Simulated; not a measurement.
# Cn in [Rn] 5f14 6d10 7s2: an all-electron calculation

Wanted: eigenvalues, radial structure and energy terms of neutral copernicium.

The numbers are computed with a radial shooting solver on a logarithmic mesh, Libxc functionals (Dirac Kohn-Sham, PBE, spin-unpolarised, spherical densities, finite nucleus), except any that are marked as measured or tabulated.

## Step 1: What is computed

- element: copernicium (Z = 112)
- charge: 0
- electrons: 112
- configuration: [Rn] 5f14 6d10 7s2
- nuclear rms radius: 6.0716 fm

The outer shells:

Cn
```
[Rn] core
5f [↑↓][↑↓][↑↓][↑↓][↑↓][↑↓][↑↓]
6d [↑↓][↑↓][↑↓][↑↓][↑↓]
7s [↑↓]
```

In the logs a row gives level, spin channel, occupation and eigenvalue; Etot, Ekin, Encl (electron-nucleus), Eh (Hartree) and Exc are energies, all in hartree; err is the last residual, it the number of iterations.

## Step 2: Self-consistent calculation

Settings of this run:

```text
Z 112
configuration [Rn] 5f14 6d10 7s2
relativity Dirac
functional pbe,pbe
spin unpolarised
j_filling energy
nucleus finite rms 6.0716 fm
c 137.035999084
```

Launch:

```bash
$ python run_ks.py task.json out
```

All runs below come from this command, one after another.

Standard output:

```text
1s1/2   1   2.0000       -7031.42583249
2s1/2   1   2.0000       -1428.17677732
2p1/2   1   2.0000       -1392.88269166
2p3/2   1   4.0000        -994.49836908
3s1/2   1   2.0000        -382.25391561
3p1/2   1   2.0000        -364.59893723
3p3/2   1   4.0000        -268.34327918
3d3/2   1   4.0000        -240.26699359
3d5/2   1   6.0000        -223.81558462
4s1/2   1   2.0000        -108.87977156
4p1/2   1   2.0000        -100.16812445
4p3/2   1   4.0000         -72.77056181
4d3/2   1   4.0000         -59.12772912
4d5/2   1   6.0000         -54.70140462
4f5/2   1   6.0000         -36.79759223
4f7/2   1   8.0000         -35.49640100
5s1/2   1   2.0000         -28.02285516
5p1/2   1   2.0000         -24.11926087
5p3/2   1   4.0000         -16.29362919
5d3/2   1   4.0000         -10.58468537
5d5/2   1   6.0000          -9.47668811
5f5/2   1   6.0000          -2.75989350
5f7/2   1   8.0000          -2.52784153
6s1/2   1   2.0000          -4.93930644
6p1/2   1   2.0000          -3.53780289
6p3/2   1   4.0000          -1.92829521
6d3/2   1   4.0000          -0.37314168
6d5/2   1   6.0000          -0.25653624
7s1/2   1   2.0000          -0.34266964
Etot -47355.998775243075
Ekin 67576.59917446217
Encl -131135.7095613214
Eh 16906.38263028038
Exc -703.2710186642394
err 4.2237948077267055e-10
it 15
```

Residual by iteration: 2.6e+01, 1.5e+01, 2.4e+00, 2.7e-01, 5.0e-02, 1.2e-02, 2.8e-03, 9.2e-04, 2.3e-04, 2.7e-05, 8.9e-06, 2.8e-08, 3.0e-08, 4.2e-10, 4.2e-10.

## Step 3: Radial structure

Radial moments (bohr):

```tsv
level	occupation	energy (eV)	<r>	outermost maximum (interpolated)	90 % within	nodes
1s1/2	2	-191335	0.009826	0.00528	0.0187	0
2s1/2	2	-38863	0.04028	0.0346	0.0652	1
2p1/2	2	-37902	0.03121	0.0226	0.0548	0
2p3/2	4	-27062	0.04461	0.0346	0.0728	0
3s1/2	2	-10401.7	0.1068	0.0998	0.159	2
3p1/2	2	-9921.2	0.09862	0.0906	0.151	1
3p3/2	4	-7302.0	0.1225	0.114	0.184	1
3d3/2	4	-6538.0	0.1044	0.0861	0.163	0
3d5/2	6	-6090.3	0.1109	0.0918	0.171	0
4s1/2	2	-2962.8	0.2292	0.221	0.329	3
4p1/2	2	-2725.7	0.2246	0.215	0.326	2
4p3/2	4	-1980.2	0.2681	0.258	0.387	2
4d3/2	4	-1608.9	0.2595	0.244	0.383	1
4d5/2	6	-1488.5	0.2710	0.255	0.399	1
4f5/2	6	-1001.3	0.2503	0.208	0.381	0
4f7/2	8	-965.91	0.2557	0.213	0.388	0
5s1/2	2	-762.54	0.4539	0.441	0.639	4
5p1/2	2	-656.32	0.4610	0.444	0.654	3
5p3/2	4	-443.37	0.5467	0.524	0.774	3
5d3/2	4	-288.02	0.5783	0.542	0.833	2
5d5/2	6	-257.87	0.6040	0.565	0.870	2
6s1/2	2	-134.41	0.9308	0.875	1.31	5
6p1/2	2	-96.269	0.9940	0.918	1.41	4
5f5/2	6	-75.101	0.7031	0.608	1.06	1
5f7/2	8	-68.786	0.7201	0.621	1.09	1
6p3/2	4	-52.472	1.232	1.11	1.76	4
6d3/2	4	-10.154	1.666	1.35	2.53	3
7s1/2	2	-9.325	2.463	2.08	3.63	6
6d5/2	6	-6.981	1.826	1.44	2.82	3
```

The radial density on a logarithmic grid:

```tsv
r (bohr)	4πr²ρ (e/bohr)
0.000447	31.14
0.000711	52.32
0.00114	84.05
0.00181	125.3
0.00289	169.9
0.00459	200.8
0.00736	197.5
0.0117	172.4
0.0186	186.0
0.0298	226.8
0.0474	193.7
0.0755	219.2
0.120	190.6
0.192	176.5
0.306	109.8
0.487	75.14
0.780	41.71
1.24	17.70
1.97	6.545
3.14	1.321
5.03	0.07904
```

Radial Coulomb (F) and exchange (G) integrals, eV:

```tsv
integral	shells	value
F0	6d5/2, 6d5/2	13.551
F2	6d5/2, 6d5/2	7.046
F4	6d5/2, 6d5/2	4.666
F0	6d5/2, 7s1/2	11.203
G2	6d5/2, 7s1/2	4.174
F0	6d5/2, 6d3/2	14.139
F2	6d5/2, 6d3/2	7.353
F4	6d5/2, 6d3/2	4.874
G0	6d5/2, 6d3/2	13.953
G2	6d5/2, 6d3/2	7.306
```

X-ray form factor f at sin θ/λ (1/Å): 0.05: 110.60, 0.15: 101.72, 0.25: 90.73, 0.4: 76.63, 0.6: 62.56, 1: 44.70, 1.5: 32.81.

## Step 4: Results

| quantity | value |
| --- | --- |
| total energy | -47355.9988 hartree |
| exchange-correlation share of it | 1.49 % |
| −T/E | 1.4270 |
| highest occupied level | 6d5/2, -6.981 eV |
| most extended occupied level | 7s1/2, <r> = 2.46 bohr |
| radius at density 0.001 e/bohr³ | 4.31 bohr |
| maxima of the radial density | 5 |

What this shows: The radial density shows 5 maxima for 7 occupied principal shells; where shells overlap, one shows as a shoulder or not at all. −T/E is 1.427: with relativity the kinetic term as defined here no longer equals −E. No measured value stands beside this run: past hassium the ground configuration itself is only predicted.

The run behind this needed 0.28 s on one thread (processor not recorded).
